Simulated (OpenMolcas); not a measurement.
# A workflow on C3H9CoO3 (Co(OMe)3), part 2 of 3

OpenMolcas 26.06.

## Step 3: The vertical excitations at CASSCF(10,7)/ANO-RCC-VDZ (DKH2, RICD fitting, 5 states averaged) (run 2)

step2.input reads:

```
&GATEWAY
 BasisSet
 Co.ANO-RCC-MB....
 Co1 0.020530 0.005060 -0.002510 angstrom
 End of Basis
 BasisSet
 O.ANO-RCC-MB....
 O2 1.610160 0.062450 -0.800750 angstrom
 O7 -1.212740 1.236090 -0.363760 angstrom
 O12 -0.356910 -1.296770 1.152060 angstrom
 End of Basis
 BasisSet
 C.ANO-RCC-MB....
 C3 2.874370 -0.418400 -1.037200 angstrom
 C8 -1.691110 2.354930 -0.998600 angstrom
 C13 -1.188550 -1.937530 2.036290 angstrom
 End of Basis
 BasisSet
 H.ANO-RCC-MB....
 H4 3.024570 -1.413430 -0.595540 angstrom
 H5 3.621760 0.267160 -0.611510 angstrom
 H6 3.051710 -0.484340 -2.120930 angstrom
 H9 -0.941280 2.799980 -1.667450 angstrom
 H10 -1.988320 3.109060 -0.254580 angstrom
 H11 -2.579940 2.096620 -1.593280 angstrom
 H14 -0.674040 -2.077540 2.998180 angstrom
 H15 -1.456220 -2.930530 1.646800 angstrom
 H16 -2.114000 -1.372800 2.212790 angstrom
 End of Basis

&SEWARD
 Relativistic
 R02E00

&RASSCF
 FileOrb
 $CurrDir/step1.RasOrb
 Alter
 4
 1 24 35
 1 25 36
 1 26 37
 1 33 38
 Spin
 5
 Nactel
 10 0 0
 Inactive
 34
 Ras2
 7
 CIRoot
 5 5 1
 OrbListing
 Nothing
>>> COPY $Project.RunFile RUNFIL1
>>> COPY $Project.RasOrb INPORB

&GATEWAY
 BasisSet
 Co.ANO-RCC-VDZ....
 Co1 0.020530 0.005060 -0.002510 angstrom
 End of Basis
 BasisSet
 O.ANO-RCC-VDZ....
 O2 1.610160 0.062450 -0.800750 angstrom
 O7 -1.212740 1.236090 -0.363760 angstrom
 O12 -0.356910 -1.296770 1.152060 angstrom
 End of Basis
 BasisSet
 C.ANO-RCC-VDZ....
 C3 2.874370 -0.418400 -1.037200 angstrom
 C8 -1.691110 2.354930 -0.998600 angstrom
 C13 -1.188550 -1.937530 2.036290 angstrom
 End of Basis
 BasisSet
 H.ANO-RCC-VDZ....
 H4 3.024570 -1.413430 -0.595540 angstrom
 H5 3.621760 0.267160 -0.611510 angstrom
 H6 3.051710 -0.484340 -2.120930 angstrom
 H9 -0.941280 2.799980 -1.667450 angstrom
 H10 -1.988320 3.109060 -0.254580 angstrom
 H11 -2.579940 2.096620 -1.593280 angstrom
 H14 -0.674040 -2.077540 2.998180 angstrom
 H15 -1.456220 -2.930530 1.646800 angstrom
 H16 -2.114000 -1.372800 2.212790 angstrom
 End of Basis
 RICD

&SEWARD
 Relativistic
 R02E00
>>> COPY $Project.RunFile RUNFIL2

&EXPBAS

&RASSCF
 FileOrb
 $Project.ExpOrb
 Spin
 5
 Nactel
 10 0 0
 Inactive
 34
 Ras2
 7
 CIRoot
 5 5 1
 OrbListing
 NoCore
 OrbAppear
 Compact
```

Run with:

```
export MOLCAS_MEM=1860
pymolcas step2.input > step2.log
```

The program printed:

```text
--- Start Module: gateway ---

                                              &GATEWAY

                       available to each process: 1.9 GB of memory, 1 thread

++    Symmetry information:
      ---------------------

                    Character Table for C1

                             E
                    a        1  x, y, xy, Rz, z, xz, Ry, yz, Rx, I
--

++    Basis set information:
      ----------------------

      Basis set label: CO.ANO-RCC...4S3P1D.

      Electronic valence basis set:
      ------------------
      Associated Effective Charge  27.000000 au
      Associated Actual Charge     27.000000 au
      Nuclear Model: Point charge

      Shell  nPrim  nBasis  Cartesian Spherical Contaminant
         s      21       4        X
         p      15       3        X
         d      10       1                 X

      Basis set label: O.ANO-RCC...2S1P.

      Electronic valence basis set:
      ------------------
      Associated Effective Charge   8.000000 au
      Associated Actual Charge      8.000000 au
      Nuclear Model: Point charge

      Shell  nPrim  nBasis  Cartesian Spherical Contaminant
         s      14       2        X
         p       9       1        X

      Basis set label: C.ANO-RCC...2S1P.

      Electronic valence basis set:
      ------------------
      Associated Effective Charge   6.000000 au
      Associated Actual Charge      6.000000 au
      Nuclear Model: Point charge

      Shell  nPrim  nBasis  Cartesian Spherical Contaminant
         s      14       2        X
         p       9       1        X

      Basis set label: H.ANO-RCC...1S.

      Electronic valence basis set:
      ------------------
      Associated Effective Charge   1.000000 au
      Associated Actual Charge      1.000000 au
      Nuclear Model: Point charge

      Shell  nPrim  nBasis  Cartesian Spherical Contaminant
         s       8       1        X
--

++    Molecular structure info:
      -------------------------

                    ************************************************
                    **** Cartesian Coordinates / bohr, angstrom ****
                    ************************************************

     Center  Label                x              y              z                     x              y              z
        1      CO1              0.038796       0.009562      -0.004743              0.020530       0.005060      -0.002510
        2      O2               3.042761       0.118013      -1.513198              1.610160       0.062450      -0.800750
        3      O7              -2.291746       2.335872      -0.687407             -1.212740       1.236090      -0.363760
[... 12 lines of this table left out ...]
       16      H16             -3.994881      -2.594216       4.181567             -2.114000      -1.372800       2.212790

                    *************************************************
                    **** InterNuclear Distances / bohr, angstrom ****
                    *************************************************

     Atom centers         bohr        angstrom
   16 H16       7 C13     2.075716        1.098422
   11 H9        6 C8      2.076701        1.098943
    8 H4        5 C3      2.076729        1.098958
[... 23 lines of this table left out ...]
   12 H10       3 O7      3.836405        2.030138
   13 H11       3 O7
   15 H15       4 O12     3.836852        2.030375
    9 H5        2 O2      3.837704        2.030826
   16 H16       4 O12     3.881211        2.053849
   11 H9        3 O7      3.881559        2.054033
    8 H4        2 O2      3.882405        2.054480
--

            Nuclear Potential Energy            523.90049899 au

--- Stop Module: gateway /rc=_RC_ALL_IS_WELL_ ---

--- Start Module: seward ---

                                              &SEWARD

                       available to each process: 1.9 GB of memory, 1 thread

               SEWARD will generate:
                  Multipole Moment integrals up to order  2
                  Kinetic Energy integrals
                  Nuclear Attraction integrals (point charge)
                  One-Electron Hamiltonian integrals
                  Velocity integrals
                  Relativistic Douglas-Kroll-Hess integrals:
                    - Parametrization         : EXP
                    - DKH order of Hamiltonian: 2
                    - DKH order of Properties : 0
                         - multipole moment operators
                         - electric potential operators
                         - contact operators
                  Orbital angular momentum around (  0.0216   0.0038  -0.0041 )
                  Velocity quadrupole around (  0.0216   0.0038  -0.0041 )
                  Atomic mean-field integrals
                  Two-Electron Repulsion integrals

                   Integrals are discarded if absolute value <: 1.00E-14
                   Integral cutoff threshold is set to       <: 1.00E-16

            Nuclear Potential Energy            523.90049899 au

      Basis set specifications :
      Symmetry species         a
      Basis functions           57

--- Stop Module: seward /rc=_RC_ALL_IS_WELL_ ---
--- Module seward spent 13 seconds ---

--- Start Module: rasscf ---

                                              &RASSCF

                       available to each process: 1.9 GB of memory, 1 thread

      Header of the ONEINT file:
      --------------------------

      OrdInt status: non-squared

[... 50 lines left out ...]
      weights                                0.200 0.200 0.200 0.200 0.200
[... 44 lines left out ...]
      Convergence after 56 iterations
[... 10 lines left out ...]
      printout of CI-coefficients larger than  0.05 for root  1
[... 1 line left out ...]
      conf/sym  1111111     Coeff  Weight
[... 7 lines left out ...]
      energy=   -1735.080928
[... 7 lines left out ...]
      printout of CI-coefficients larger than  0.05 for root  3
[... 1 line left out ...]
      conf/sym  1111111     Coeff  Weight
[... 7 lines left out ...]
      energy=   -1735.058215
[... 7 lines left out ...]
      printout of CI-coefficients larger than  0.05 for root  5
[... 1 line left out ...]
      conf/sym  1111111     Coeff  Weight
[... 9 lines left out ...]
      Natural orbitals and occupation numbers for root  2
[... 5 lines left out ...]
      Natural orbitals and occupation numbers for root  4
[... 6 lines left out ...]
      *                                                    Final results                                                     *
[... 6 lines left out ...]
      RASSCF energy for state  5                  -1735.05543009
[... 12 lines left out ...]
::    RASSCF root number  1 Total energy:  -1735.08372653
[... 1 line left out ...]
::    RASSCF root number  3 Total energy:  -1735.06057045
[... 1 line left out ...]
::    RASSCF root number  5 Total energy:  -1735.05543009
[... 34 lines left out ...]
      Dipole Moment (debye):
[... 120 lines left out ...]
      Dipole Moment (debye):
[... 120 lines left out ...]
      Dipole Moment (debye):
[... 118 lines left out ...]
      Dipole Moment (debye):
[... 120 lines left out ...]
      Dipole Moment (debye):
[... 87 lines left out ...]
      Natural orbitals for root   2 are written to the RASORB.2 file
[... 1 line left out ...]
      Natural orbitals for root   4 are written to the RASORB.4 file
[... 1 line left out ...]
      Spin density orbitals for root   1 are written to the SPDORB.1 file
[... 1 line left out ...]
      Spin density orbitals for root   3 are written to the SPDORB.3 file
[... 1 line left out ...]
      Spin density orbitals for root   5 are written to the SPDORB.5 file
[... 234 lines left out ...]
      weights                                0.200 0.200 0.200 0.200 0.200
[... 38 lines left out ...]
      Convergence after 15 iterations
[... 10 lines left out ...]
      printout of CI-coefficients larger than  0.05 for root  1
[... 1 line left out ...]
      conf/sym  1111111     Coeff  Weight
[... 7 lines left out ...]
      energy=   -1735.411946
[... 7 lines left out ...]
      printout of CI-coefficients larger than  0.05 for root  3
[... 1 line left out ...]
      conf/sym  1111111     Coeff  Weight
[... 7 lines left out ...]
      energy=   -1735.387840
[... 7 lines left out ...]
      printout of CI-coefficients larger than  0.05 for root  5
[... 1 line left out ...]
      conf/sym  1111111     Coeff  Weight
[... 9 lines left out ...]
      Natural orbitals and occupation numbers for root  2
[... 5 lines left out ...]
      Natural orbitals and occupation numbers for root  4
[... 6 lines left out ...]
      *                                                    Final results                                                     *
[... 6 lines left out ...]
      RASSCF energy for state  5                  -1735.38433968
[... 12 lines left out ...]
::    RASSCF root number  1 Total energy:  -1735.41448465
[... 1 line left out ...]
::    RASSCF root number  3 Total energy:  -1735.39025877
[... 1 line left out ...]
::    RASSCF root number  5 Total energy:  -1735.38433968
[... 136 lines left out ...]
      Dipole Moment (debye):
[... 130 lines left out ...]
      Dipole Moment (debye):
[... 131 lines left out ...]
      Dipole Moment (debye):
[... 130 lines left out ...]
      Dipole Moment (debye):
[... 88 lines left out ...]
      The remaining   23.060 electrons are to be considered as diffuse
--

--

      Von Neumann Entropy (Root   5) =  2.27306

      Mulliken population analysis for root number:  5
      -----------------------------------------------

++    Molecular charges:
      ------------------

      Mulliken charges per centre and basis function type
      ---------------------------------------------------

                CO1     O2      O7      O12     C3      C8      C13     H4      H5      H6      H9      H10
      1s       2.0000  1.9998  1.9999  1.9999  1.9997  1.9996  1.9996  0.8100  0.8442  0.8387  0.9845  0.9567
      2s       2.0000  1.9210  1.8652  1.8565  1.1318  1.0915  1.0883  0.0293  0.0248  0.0257 -0.0092 -0.0054
      2px      2.0000  1.5847  1.8320  1.7592  0.6306  1.0108  0.9126  0.0000  0.0000  0.0000  0.0000  0.0000
[... 26 lines of this table left out ...]
      N-E      1.3710 -0.3897 -1.0019 -1.0381  0.0378  0.1644  0.1727  0.1607  0.1309  0.1356  0.0247  0.0487

                H11     H14     H15     H16
      1s       0.9575  0.9663  0.9654  0.9473
      2s      -0.0056 -0.0067 -0.0065 -0.0009
      2px      0.0000  0.0000  0.0000  0.0000
[... 26 lines of this table left out ...]
      N-E      0.0481  0.0403  0.0411  0.0536

      Total electronic charge=   78.000000

      Total            charge=   -0.000000
--

      Expectation values of various properties for root number:  5
      -----------------------------------------------------------

++    Molecular properties:
      ---------------------

      Charge (e):
                      =   -0.0000
      Dipole Moment (debye):
      Origin of the operator (angstrom)=    0.0114    0.0020   -0.0021
                   X=  7.4953E+00               Y= -2.9603E-01               Z= -3.3187E+00           Total=  8.2025E+00
      Quadrupole Moment (debye*angstrom):
      Origin of the operator (angstrom)=    0.0114    0.0020   -0.0021
                  XX= -4.0050E+01              XY= -8.5009E-02              XZ= -5.5575E+00              YY= -5.5718E+01
                  YZ=  3.2055E+00              ZZ= -5.1202E+01
      In traceless form (debye*angstrom)
                  XX=  1.3410E+01              XY= -1.2751E-01              XZ= -8.3362E+00              YY= -1.0091E+01
                  YZ=  4.8083E+00              ZZ= -3.3182E+00
--

      Mulliken spin population analysis for root number:  5
      ---------------------------------------------------

++    Molecular charges:
      ------------------

      Mulliken spin population per centre and basis function type
      ---------------------------------------------------

                CO1     O2      O7      O12     C3      C8      C13     H4      H5      H6      H9      H10
      1s       0.0000  0.0000  0.0000  0.0000  0.0000  0.0000  0.0000  0.0236  0.0091  0.0144  0.0010  0.0008
      2s       0.0000  0.0096  0.0072  0.0063 -0.0000  0.0001  0.0000 -0.0010 -0.0007 -0.0013 -0.0002  0.0003
      2px      0.0000  0.0403  0.0196  0.0122  0.0020  0.0003  0.0007  0.0000  0.0000  0.0000  0.0000  0.0000
[... 24 lines of this table left out ...]
      Total    2.9078  0.9468  0.0382  0.0385  0.0097  0.0044  0.0040  0.0226  0.0084  0.0131  0.0008  0.0011

                H11     H14     H15     H16
      1s       0.0007  0.0008  0.0007  0.0014
      2s       0.0003  0.0002  0.0003  0.0003
      2px      0.0000  0.0000  0.0000  0.0000
[... 24 lines of this table left out ...]
      Total    0.0010  0.0010  0.0010  0.0016

      Total electronic spin=    4.000000
--

      LoProp population analysis for root number:  5
      -----------------------------------------------

++    LoProp analysis:
      ----------------

++    Static properties:
      ------------------

      LoProp Charges per center

                   CO1      O2       O7       O12      C3       C8       C13      H4       H5       H6
      Nuclear     27.0000   8.0000   8.0000   8.0000   6.0000   6.0000   6.0000   1.0000   1.0000   1.0000
      Electronic -25.4766  -8.2629  -8.9690  -8.9871  -6.0767  -6.0239  -6.0194  -0.8492  -0.8716  -0.8657

      Total        1.5234  -0.2629  -0.9690  -0.9871  -0.0767  -0.0239  -0.0194   0.1508   0.1284   0.1343

                   H9       H10      H11      H14      H15      H16
      Nuclear      1.0000   1.0000   1.0000   1.0000   1.0000   1.0000
      Electronic  -0.9473  -0.9284  -0.9288  -0.9327  -0.9325  -0.9281

      Total        0.0527   0.0716   0.0712   0.0673   0.0675   0.0719
--

      Natural Bond Order analysis for root number:  5

++    Natural Bond Order analysis
      ---------------------------
      Based on LoProp computed density
      -------------------------------------------------------------------------------------
      Atom A       Atom B       Bond Order
      -------------------------------------------------------------------------------------
      NBO located      0.969 non-bonded electrons on atom CO1
      NBO located      0.984 non-bonded electrons on atom CO1
      NBO located      0.989 non-bonded electrons on atom CO1
      NBO located      0.994 non-bonded electrons on atom CO1
      NBO located      0.992 non-bonded electrons on atom CO1
      NBO located      0.999 non-bonded electrons on atom CO1
      NBO located      1.000 non-bonded electrons on atom CO1
      NBO located      1.000 non-bonded electrons on atom CO1
      NBO located      1.000 non-bonded electrons on atom CO1
      NBO located      1.000 non-bonded electrons on atom CO1
      NBO located      1.000 non-bonded electrons on atom O2
      NBO located      1.018 non-bonded electrons on atom O2
      NBO located      0.976 non-bonded electrons on atom O2
      NBO located      1.000 non-bonded electrons on atom O7
      NBO located      0.946 non-bonded electrons on atom O7
      NBO located      1.000 non-bonded electrons on atom O12
      NBO located      0.977 non-bonded electrons on atom O12
      NBO located      0.998 non-bonded electrons on atom C3
      NBO located      0.999 non-bonded electrons on atom C8
      NBO located      0.999 non-bonded electrons on atom C13
      The remaining   22.036 electrons are to be considered as diffuse
--

--

      Average orbitals are written to the RASORB file
      Natural orbitals for root   1 are written to the RASORB.1 file
      Natural orbitals for root   2 are written to the RASORB.2 file
      Natural orbitals for root   3 are written to the RASORB.3 file
      Natural orbitals for root   4 are written to the RASORB.4 file
      Natural orbitals for root   5 are written to the RASORB.5 file
      Spin density orbitals for root   1 are written to the SPDORB.1 file
      Spin density orbitals for root   2 are written to the SPDORB.2 file
      Spin density orbitals for root   3 are written to the SPDORB.3 file
      Spin density orbitals for root   4 are written to the SPDORB.4 file
      Spin density orbitals for root   5 are written to the SPDORB.5 file

--- Stop Module: rasscf /rc=_RC_ALL_IS_WELL_ ---
           step2.RasOrb step2.RasOrb.1 step2.RasOrb.2 step2.RasOrb.3 step2.RasOrb.4 step2.RasOrb.5 step2.rasscf.h5 step2.SpdOrb.1 step2.SpdOrb.2 step2.SpdOrb.3 step2.SpdOrb.4
           step2.SpdOrb.5 xmldump
--- Module rasscf spent 10 seconds ---

.##################.
.# Happy landing! #.
.##################.

    Timing: Wall=38.61 User=35.41 System=3.11
```

It took 39 s on 1 thread of Arm Neoverse V1, shared host; peak memory 0.41 GiB.

The roots found:

```
excited state  energy (eV)
            1        0.069
            2        0.659
            3        0.725
            4        0.820
```

Runs 3 to 5 aren't shown in full; the table further down has their settings and results.

## Step 4: The excited states at MC-PDFT[ftrevPBE](10,7)/ANO-RCC-VDZ (DKH2, RICD fitting, 5 states averaged) (run 6)

step6.input reads:

```
&GATEWAY
BASISSET
Co.ANO-RCC-VDZ....
Co1 0.020530 0.005060 -0.002510 angstrom
End of Basis
BASISSET
O.ANO-RCC-VDZ....
O2 1.610160 0.062450 -0.800750 angstrom
O7 -1.212740 1.236090 -0.363760 angstrom
O12 -0.356910 -1.296770 1.152060 angstrom
End of Basis
BASISSET
C.ANO-RCC-VDZ....
C3 2.874370 -0.418400 -1.037200 angstrom
C8 -1.691110 2.354930 -0.998600 angstrom
C13 -1.188550 -1.937530 2.036290 angstrom
End of Basis
BASISSET
H.ANO-RCC-VDZ....
H4 3.024570 -1.413430 -0.595540 angstrom
H5 3.621760 0.267160 -0.611510 angstrom
H6 3.051710 -0.484340 -2.120930 angstrom
H9 -0.941280 2.799980 -1.667450 angstrom
H10 -1.988320 3.109060 -0.254580 angstrom
H11 -2.579940 2.096620 -1.593280 angstrom
H14 -0.674040 -2.077540 2.998180 angstrom
H15 -1.456220 -2.930530 1.646800 angstrom
H16 -2.114000 -1.372800 2.212790 angstrom
End of Basis
RICD
&SEWARD
RELATIVISTIC=R02E00
&RASSCF
FILEORB=$CurrDir/step2.RasOrb
SPIN=5
NACTEL=10 0 0
INACTIVE=34
RAS2=7
CIROOT=5 5 1
ORBLISTING=NoCore
ORBAPPEAR=Compact
&MCPDFT
KSDFT=FT:revPBE
```

Run with:

```
export MOLCAS_MEM=1860
pymolcas step6.input > step6.log
```

The program printed, cut to the lines that bear on the results:

```text
--- Start Module: gateway ---
[...]
      Basis functions           99
[...]
--- Start Module: rasscf ---
[...]
      Number of active orbitals                  7
[...]
      Spin quantum number                      2.0
[...]
      Active orbitals                            7
[...]
      Number of CSFs                            35
[...]
      Number of root(s) required                 5
[...]
      Convergence after  4 iterations
[...]
      Natural orbitals and occupation numbers for root  1
      sym 1:   1.184693   1.949912   1.779906   1.815637   1.212706   1.021090   1.036055
      Natural orbitals and occupation numbers for root  2
      sym 1:   1.164785   1.020362   1.823836   1.834905   1.170553   1.025883   1.959676
      Natural orbitals and occupation numbers for root  3
      sym 1:   1.138705   1.342639   1.650181   1.861014   1.614309   1.011585   1.381567
[...]
::    RASSCF root number  1 Total energy:  -1735.41448455
::    RASSCF root number  2 Total energy:  -1735.41194617
[...]
::    MCPDFT root number  2 Total energy:  -1738.84630368
::    MCPDFT root number  3 Total energy:  -1738.80187750
::    MCPDFT root number  4 Total energy:  -1738.80452339
::    MCPDFT root number  5 Total energy:  -1738.79147293
[...]
```

Wall time 29 s (1 thread of Arm Neoverse V1, shared host); peak memory 0.16 GiB.

The roots found:

```
excited state  energy (eV)
            1        0.250
            2        1.459
            3        1.387
            4        1.742
```

Runs 7 to 10 aren't shown in full; the table further down has their settings and results.

(Part 2 of 3 ends here.)
